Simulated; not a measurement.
# CO on a two-dimensional sheet of GaP of the honeycomb type: a line through a two-coordinate scan

Aim: follow the energy of CO on a two-dimensional sheet of GaP of the honeycomb type (8 atoms of substrate and one adsorbate in a 2 × 2 cell) along one coordinate, distance C9-O10, with the other held at height of the CO axis above the plane of Ga1 = 1.12 Å.

Computed with an electronic-structure code (DFT PBE+D3(BJ), scalar-relativistic, plane waves, PAW, unless a step's input says otherwise).

13 further runs of the same task are left out: 13 set aside as unsound or not needed. Runs told in other sessions of the task aren't counted.

### Step 1. The starting structure

It takes space group Cm (No. 8, monoclinic). The conventional cell has a = 13.445 Å, b = 7.762 Å, c = 18.397 Å, α = 90.00°, β = 90.00°, γ = 90.00°. Around Ga (site symmetry 1) lie 3 P at 2.28 Å and 1 C at 2.29 Å. Ga (site symmetry m) has 3 P at 2.28 Å in its first shell of neighbours. Ga (site symmetry m) has 1 O at 1.94 Å and 3 P at 2.28 Å in its first shell of neighbours. P (site symmetry 1) has 3 Ga at 2.28 Å in its first shell of neighbours. P (site symmetry m) has 1 C at 2.19 Å and 3 Ga at 2.28 Å in its first shell of neighbours. P (site symmetry m) has 3 Ga at 2.28 Å in its first shell of neighbours. C (site symmetry m) is surrounded by 1 O at 1.31 Å and 1 P at 2.19 Å and 2 Ga at 2.29 Å. Around O (site symmetry m) lie 1 C at 1.31 Å and 1 Ga at 1.94 Å.

Structure file:

```cif
data_structure
_symmetry_space_group_name_H-M 'P 1'
_symmetry_Int_Tables_number 1
_cell_length_a 7.7624
_cell_length_b 7.7624
_cell_length_c 18.3968
_cell_angle_alpha 90.000
_cell_angle_beta 90.000
_cell_angle_gamma 120.000
_cell_volume 959.99
loop_
_atom_site_label
_atom_site_type_symbol
_atom_site_fract_x
_atom_site_fract_y
_atom_site_fract_z
_atom_site_occupancy
Ga1 Ga 0.16667 0.33333 0.23900 1
Ga2 Ga 0.16667 0.83333 0.23900 1
Ga3 Ga 0.66667 0.33333 0.23900 1
Ga4 Ga 0.66667 0.83333 0.23900 1
P1 P 0.33333 0.16667 0.21743 1
P2 P 0.33333 0.66667 0.21743 1
P3 P 0.83333 0.16667 0.21743 1
P4 P 0.83333 0.66667 0.21743 1
C1 C 0.45132 0.54868 0.29988 1
O1 O 0.54868 0.45132 0.29988 1
```

This is the geometry of the first run shown, built on a cell relaxed beforehand with the same method.

### Step 2. The scan

Atoms count from 1 in the order of the input.

CO lies flat over one site of a rigid substrate while its bond length and height are varied.

- distance C9-O10: 8 values from 1.040 to 3.040 Å
- height of the CO axis above the plane of Ga1: 8 values from 0.80 to 3.60 Å

Nothing else is relaxed. Points are written as (first, second).

### Step 3. The run at (1.309 Å, 1.12 Å)

A dipole layer in the vacuum cancels the field that periodic copies would set up if the slab's two faces differ.

input.yaml reads:

```yaml
crystal:
  lattice:
    - [7.7624158061, 0.0, 0.0]
    - [-3.881207903, 6.7224492828, 0.0]
    - [0.0, 0.0, 18.3968054281]
  atoms:
    - { symbol: Ga, position: [0.1666666667, 0.3333333333, 0.2389983112] }
    - { symbol: Ga, position: [0.1666666667, 0.8333333333, 0.2389983112] }
    - { symbol: Ga, position: [0.6666666667, 0.3333333333, 0.2389983112] }
    - { symbol: Ga, position: [0.6666666667, 0.8333333333, 0.2389983112] }
    - { symbol: P, position: [0.3333333333, 0.1666666667, 0.217429054] }
    - { symbol: P, position: [0.3333333333, 0.6666666667, 0.217429054] }
    - { symbol: P, position: [0.8333333333, 0.1666666667, 0.217429054] }
    - { symbol: P, position: [0.8333333333, 0.6666666667, 0.217429054] }
    - { symbol: C, position: [0.4513198261, 0.5486801739, 0.2998784463] }
    - { symbol: O, position: [0.5486801739, 0.4513198261, 0.2998784463] }
basis:
  ecutwfc: 420
kpoints:
  mp_grid: { grid: [6, 6, 1] }
hamiltonian:
  xc: pbe
  pseudopotentials: { kind: paw, paw: { folder: soft_1 } }
  dispersion: d3bj
scf:
  occupations: { method: gaussian, width: 0.05 }
output:
  forces: true
  eigenvalues: true
efield:
  axis: 3
  dipole_correction: true
  ramp_width: 0.04
```

Started as:

```
$ dft run input.yaml --threads 1 --pin off --max-ram 3072MiB --backend cpu --events-out ev --progress --plain --runs-dir out
```

Standard output, shortened:

```text
Warning: RAYON_NUM_THREADS=1 ignored (pool sized by the plan → 1); use --threads N
[...]
Pseudopotentials: kind: paw
Pseudopotential: Ga, paw, valence charge 13, recommended cutoff 420 eV (normal), <dir>
Pseudopotential: P, paw, valence charge 5, recommended cutoff 420 eV (normal), <dir>
Pseudopotential: C, paw, valence charge 4, recommended cutoff 420 eV (normal), <dir>
Pseudopotential: O, paw, valence charge 6, recommended cutoff 420 eV (normal), <dir>
Functional definition: PBE
[...]
Crystal: 10 atoms, lattice volume = 959.990 Å³
Basis set: ecut = 420 eV, 18751 PW (Γ), exchange–correlation on 108×108×250 points (8 copies of the dense FFT grid, shifted against one another)
Bands: 51, of which v1, the nominal top of the filled ones, is band 41 counted from 1 (40 counted from 0)
Symmetry: 2 space group operations
Space group: Cm (ITA 8), of the structure as read, at distance tolerance 9.9e-5 Å
k-points: 13 of 36 (time reversal used)
[...]
SCF iter   1: F=—  HF=-18970.080884 eV  |F-HF|=—  |Δ(HF+E_count)|=         —  Δρ=2.93e-2  dr2=1.03e1  ethr=3.10e-3  p=0.000 e·Å  D=1.06e-6 V/Å  ΔV_dip=-0.00 eV  dr2_dipole=7.82e-3  V_vac-E_F(+/−)=6.56/6.56 eV  ⟨swp⟩=8.7  Hψ=3311  notcnv=0  defer=4
[...]
SCF iter  22: F=-18967.544184 eV  HF=-18967.544184 eV  |F-HF|=8.38e-8  |Δ(HF+E_count)|=   9.34e-8  Δρ=1.49e-6  dr2=3.22e-8  ethr=1.22e-10  p=0.153 e·Å  D=2.89e-2 V/Å  ΔV_dip=-0.53 eV  dr2_dipole=9.90e-13  V_vac-E_F(+/−)=4.60/5.13 eV  ⟨swp⟩=19.5  Hψ=3538  notcnv=0
[...]
SCF converged after 22 iterations
Free energy (F): -18967.544184 eV
[...]
E sigma→0 (E₀):  -18967.533184 eV
Entropy (-TS):   -0.022001 eV (-2.200 meV/atom)
Fermi energy:    -2.565845 eV
Dipole field:    D = 0.028926 V/Å  (p = 0.153460 e·Å, saw-weighted, corrected)
Work function:   Φ+ = 4.5985 eV   Φ− = 5.1306 eV
Levels:          The Fermi level and band energies are counted from a zero that moves with the ramp; work functions are not
[...]
--- Forces (eV/Å), atoms counted from 1 ---
  atom   1  Ga    -0.30960060    -0.99145725     0.16512132
  atom   2  Ga    -0.66825509     0.38581726    -0.38495219
  atom   3  Ga     0.84676975    -0.48888274    -0.98238563
  atom   4  Ga     0.70382687     0.76385061     0.16512132
  atom   5  P     -0.05532824    -1.98539363    -1.20055240
  atom   6  P     -0.55517401     0.32052987    -1.71760051
  atom   7  P     -0.02806078     0.01620090     0.01812709
  atom   8  P      1.69173720     1.04061247    -1.20055240
[...]
--- Band table (eV; the first three rows and the last of 13) ---
[...]
```

Run time: 99 s. Hardware: 1 thread of Arm Neoverse V1, shared host; peak memory 1 GiB.

This gives work function 4.60 eV (top face), 5.13 eV (bottom face); dipole along +c 0.153 e·Å per cell.

### Step 4. Grid point (1.571 Å, 1.12 Å)

Changes to input.yaml since step 3:

```diff
@@ -14,4 +14,4 @@
     - { symbol: P, position: [0.8333333333, 0.6666666667, 0.217429054] }
-    - { symbol: C, position: [0.4513198261, 0.5486801739, 0.2998784463] }
-    - { symbol: O, position: [0.5486801739, 0.4513198261, 0.2998784463] }
+    - { symbol: C, position: [0.4415763536, 0.5584236464, 0.2998784463] }
+    - { symbol: O, position: [0.5584236464, 0.4415763536, 0.2998784463] }
 basis:
```

Started as:

```
$ dft run input.yaml --threads 1 --pin off --max-ram 3072MiB --backend cpu --events-out ev --progress --plain --runs-dir out
```

Standard output, shortened:

```text
Warning: RAYON_NUM_THREADS=1 ignored (pool sized by the plan → 1); use --threads N
[...]
[... 6 set-up lines as earlier in the session ...]
[...]
Crystal: 10 atoms, lattice volume = 959.990 Å³
Basis set: ecut = 420 eV, 18751 PW (Γ), exchange–correlation on 108×108×250 points (8 copies of the dense FFT grid, shifted against one another)
Bands: 51, of which v1, the nominal top of the filled ones, is band 41 counted from 1 (40 counted from 0)
[... 2 set-up lines as earlier in the session ...]
[...]
SCF converged after 16 iterations
Free energy (F): -18966.289068 eV
[...]
E sigma→0 (E₀):  -18966.280208 eV
Entropy (-TS):   -0.017720 eV (-1.772 meV/atom)
Fermi energy:    -2.756085 eV
Dipole field:    D = -0.001846 V/Å  (p = -0.009791 e·Å, saw-weighted, corrected)
Work function:   Φ+ = 5.0783 eV   Φ− = 5.0443 eV
Levels:          The Fermi level and band energies are counted from a zero that moves with the ramp; work functions are not
[...]
--- Forces (eV/Å), atoms counted from 1 ---
  atom   1  Ga    -0.05787427    -0.36585212     0.69285124
  atom   2  Ga    -0.60296428     0.34812159    -0.08131991
  atom   3  Ga     1.35303918    -0.78117753    -1.18909002
  atom   4  Ga     0.28790010     0.23304665     0.69285124
  atom   5  P     -0.01293231    -1.60968827    -0.80546166
  atom   6  P     -0.04122157     0.02379928    -1.63342090
  atom   7  P     -0.10487637     0.06055040    -0.08156997
  atom   8  P      1.38756478     0.81604384    -0.80546166
[...]
--- Band table (eV; the first three rows and the last of 13) ---
[...]
```

Run time: 82 s. Hardware: 1 thread of Arm Neoverse V1, shared host; peak memory 1 GiB.

From the log: work function 5.08 eV (top face), 5.04 eV (bottom face); dipole along +c -0.010 e·Å per cell.

### Step 5. The run at (1.885 Å, 1.12 Å)

Changes to input.yaml since step 4:

```diff
@@ -14,4 +14,4 @@
     - { symbol: P, position: [0.8333333333, 0.6666666667, 0.217429054] }
-    - { symbol: C, position: [0.4415763536, 0.5584236464, 0.2998784463] }
-    - { symbol: O, position: [0.5584236464, 0.4415763536, 0.2998784463] }
+    - { symbol: C, position: [0.4298990621, 0.5701009379, 0.2998784463] }
+    - { symbol: O, position: [0.5701009379, 0.4298990621, 0.2998784463] }
 basis:
```

Started as:

```
$ dft run input.yaml --threads 1 --pin off --max-ram 3072MiB --backend cpu --events-out ev --progress --plain --runs-dir out
```

Standard output, shortened:

```text
Warning: RAYON_NUM_THREADS=1 ignored (pool sized by the plan → 1); use --threads N
[...]
[... 6 set-up lines as earlier in the session ...]
[...]
Crystal: 10 atoms, lattice volume = 959.990 Å³
Basis set: ecut = 420 eV, 18751 PW (Γ), exchange–correlation on 108×108×250 points (8 copies of the dense FFT grid, shifted against one another)
Bands: 51, of which v1, the nominal top of the filled ones, is band 41 counted from 1 (40 counted from 0)
[... 2 set-up lines as earlier in the session ...]
[...]
SCF converged after 14 iterations
Free energy (F): -18965.411300 eV
[...]
E sigma→0 (E₀):  -18965.406409 eV
Entropy (-TS):   -0.009781 eV (-0.978 meV/atom)
Fermi energy:    -2.973284 eV
Dipole field:    D = -0.017086 V/Å  (p = -0.090644 e·Å, saw-weighted, corrected)
Work function:   Φ+ = 5.4419 eV   Φ− = 5.1276 eV
Levels:          The Fermi level and band energies are counted from a zero that moves with the ramp; work functions are not
[...]
--- Forces (eV/Å), atoms counted from 1 ---
  atom   1  Ga    -0.06774373    -0.28420473     0.73452360
  atom   2  Ga    -0.57297658     0.33080818     0.04318181
  atom   3  Ga     2.82198613    -1.62927445    -2.25305406
  atom   4  Ga     0.21225665     0.20077015     0.73452360
  atom   5  P     -0.24324262    -1.18205615    -0.57312312
  atom   6  P     -0.01723980     0.00995340    -1.82700015
  atom   7  P     -0.09071631     0.05237509    -0.12407212
  atom   8  P      0.90206934     0.80168236    -0.57312312
[...]
--- Band table (eV; the first three rows and the last of 13) ---
[...]
```

It took 81 s on 1 thread of Arm Neoverse V1, shared host; peak memory 1 GiB.

This gives work function 5.44 eV (top face), 5.13 eV (bottom face); dipole along +c -0.091 e·Å per cell.

### Step 6. Grid point (2.239 Å, 1.12 Å)

Changes to input.yaml since step 5:

```diff
@@ -14,4 +14,4 @@
     - { symbol: P, position: [0.8333333333, 0.6666666667, 0.217429054] }
-    - { symbol: C, position: [0.4298990621, 0.5701009379, 0.2998784463] }
-    - { symbol: O, position: [0.5701009379, 0.4298990621, 0.2998784463] }
+    - { symbol: C, position: [0.4167342175, 0.5832657825, 0.2998784463] }
+    - { symbol: O, position: [0.5832657825, 0.4167342175, 0.2998784463] }
 basis:
```

Started as:

```
$ dft run input.yaml --threads 1 --pin off --max-ram 3072MiB --backend cpu --events-out ev --progress --plain --runs-dir out
```

Standard output, shortened:

```text
Warning: RAYON_NUM_THREADS=1 ignored (pool sized by the plan → 1); use --threads N
[...]
[... 6 set-up lines as earlier in the session ...]
[...]
Crystal: 10 atoms, lattice volume = 959.990 Å³
Basis set: ecut = 420 eV, 18751 PW (Γ), exchange–correlation on 108×108×250 points (8 copies of the dense FFT grid, shifted against one another)
Bands: 51, of which v1, the nominal top of the filled ones, is band 41 counted from 1 (40 counted from 0)
[... 2 set-up lines as earlier in the session ...]
[...]
SCF converged after 15 iterations
Free energy (F): -18964.715556 eV
[...]
E sigma→0 (E₀):  -18964.710936 eV
Entropy (-TS):   -0.009238 eV (-0.924 meV/atom)
Fermi energy:    -3.028300 eV
Dipole field:    D = -0.026457 V/Å  (p = -0.140359 e·Å, saw-weighted, corrected)
Work function:   Φ+ = 5.5799 eV   Φ− = 5.0932 eV
Levels:          The Fermi level and band energies are counted from a zero that moves with the ramp; work functions are not
[...]
--- Forces (eV/Å), atoms counted from 1 ---
  atom   1  Ga    -0.03302812    -0.51852991     0.80150804
  atom   2  Ga    -0.90681521     0.52355001    -0.03520779
  atom   3  Ga     5.86246507    -3.38469578    -5.50823421
  atom   4  Ga     0.43254601     0.28786815     0.80150804
  atom   5  P     -0.39539233    -1.10903113    -0.56495596
  atom   6  P     -0.15987773     0.09230545    -1.57772924
  atom   7  P     -0.01432118     0.00826834    -0.25328634
  atom   8  P      0.76275297     0.89693537    -0.56495596
[...]
--- Band table (eV; the first three rows and the last of 13) ---
[...]
```

Wall time 77 s (1 thread of Arm Neoverse V1, shared host); peak memory 1 GiB.

From the log: work function 5.58 eV (top face), 5.09 eV (bottom face); gap on the mesh 0.03 eV, too small against the smearing to count; dipole along +c -0.140 e·Å per cell.

### Step 7. Grid point (2.625 Å, 1.12 Å)

Changes to input.yaml since step 6:

```diff
@@ -14,4 +14,4 @@
     - { symbol: P, position: [0.8333333333, 0.6666666667, 0.217429054] }
-    - { symbol: C, position: [0.4167342175, 0.5832657825, 0.2998784463] }
-    - { symbol: O, position: [0.5832657825, 0.4167342175, 0.2998784463] }
+    - { symbol: C, position: [0.4023793305, 0.5976206695, 0.2998784463] }
+    - { symbol: O, position: [0.5976206695, 0.4023793305, 0.2998784463] }
 basis:
```

Started as:

```
$ dft run input.yaml --threads 1 --pin off --max-ram 3072MiB --backend cpu --events-out ev --progress --plain --runs-dir out
```

Standard output, shortened:

```text
Warning: RAYON_NUM_THREADS=1 ignored (pool sized by the plan → 1); use --threads N
[...]
[... 6 set-up lines as earlier in the session ...]
[...]
Crystal: 10 atoms, lattice volume = 959.990 Å³
Basis set: ecut = 420 eV, 18751 PW (Γ), exchange–correlation on 108×108×250 points (8 copies of the dense FFT grid, shifted against one another)
Bands: 51, of which v1, the nominal top of the filled ones, is band 41 counted from 1 (40 counted from 0)
[... 2 set-up lines as earlier in the session ...]
[...]
SCF converged after 12 iterations
Free energy (F): -18963.105978 eV
[...]
E sigma→0 (E₀):  -18963.103179 eV
Entropy (-TS):   -0.005598 eV (-0.560 meV/atom)
Fermi energy:    -2.992650 eV
Dipole field:    D = -0.036387 V/Å  (p = -0.193043 e·Å, saw-weighted, corrected)
Work function:   Φ+ = 5.6369 eV   Φ− = 4.9675 eV
Levels:          The Fermi level and band energies are counted from a zero that moves with the ramp; work functions are not
[...]
--- Forces (eV/Å), atoms counted from 1 ---
  atom   1  Ga    -0.00154413    -0.79222075     0.87554919
  atom   2  Ga    -1.24249485     0.71735474    -0.10014889
  atom   3  Ga    11.27265675    -6.50827141   -13.73697954
  atom   4  Ga     0.68531123     0.39744763     0.87554919
  atom   5  P     -0.54628228    -1.18041362    -0.66477440
  atom   6  P     -0.68083196     0.39307852    -2.01492429
  atom   7  P      0.12248532    -0.07071693    -0.36803730
  atom   8  P      0.74912705     1.06330114    -0.66477440
[...]
--- Band table (eV; the first three rows and the last of 13) ---
[...]
```

It took 69 s on 1 thread of Arm Neoverse V1, shared host; peak memory 1 GiB.

From the log: work function 5.64 eV (top face), 4.97 eV (bottom face); dipole along +c -0.193 e·Å per cell.

### Step 8. What came out

| distance C9-O10 (Å) | step | energy (eV) | slope (eV per Å) | band gap on the k-mesh (eV) | dipole moment (e·Å) |
| --- | --- | --- | --- | --- | --- |
| 1.040 | – | 0.9 | −17.5 | 0.118 | 0.34 |
| 1.140 | – | 0.0 | −2.9 | 0.000 | 0.28 |
| 1.309 | 3 | 0.33 | 4.7 | 0.000 | 0.15 |
| 1.571 | 4 | 1.6 | 3.9 | 0.000 | −0.01 |
| 1.885 | 5 | 2.5 | 1.9 | 0.000 | −0.09 |
| 2.239 | 6 | 3.2 | 2.6 | 0.030 | −0.14 |
| 2.625 | 7 | 4.8 | 6.1 | 0.000 | −0.19 |

Energies count from the lowest point of the line. Rows without a step come from runs not printed here or follow by symmetry. Slopes come from the forces (and the stress, where the cell changes), not from differences of energies.

In words: Of the points computed the energy is lowest at 1.140 Å. The highest point computed, at 2.625 Å, lies 4.8 eV above the lowest. The gap on the mesh reads zero on part of the line; semilocal functionals close small gaps early. This is one cut through a surface in two coordinates; the map's lowest point lies off it. The gap on the mesh closes on part of the grid. The runs have no spin polarisation; an open-shell atom or a torn bond's fragment regains its moment more than about 2.3 Å from its partners, so points where that holds lie too high, by up to some tenths of an eV; an intact closed-shell molecule is not affected. The final runs have no spin polarisation, so a magnetic state may lie lower. Where forces pass 15 eV/Å atoms stand far too close, the PAW spheres overlap strongly and those numbers are rough.
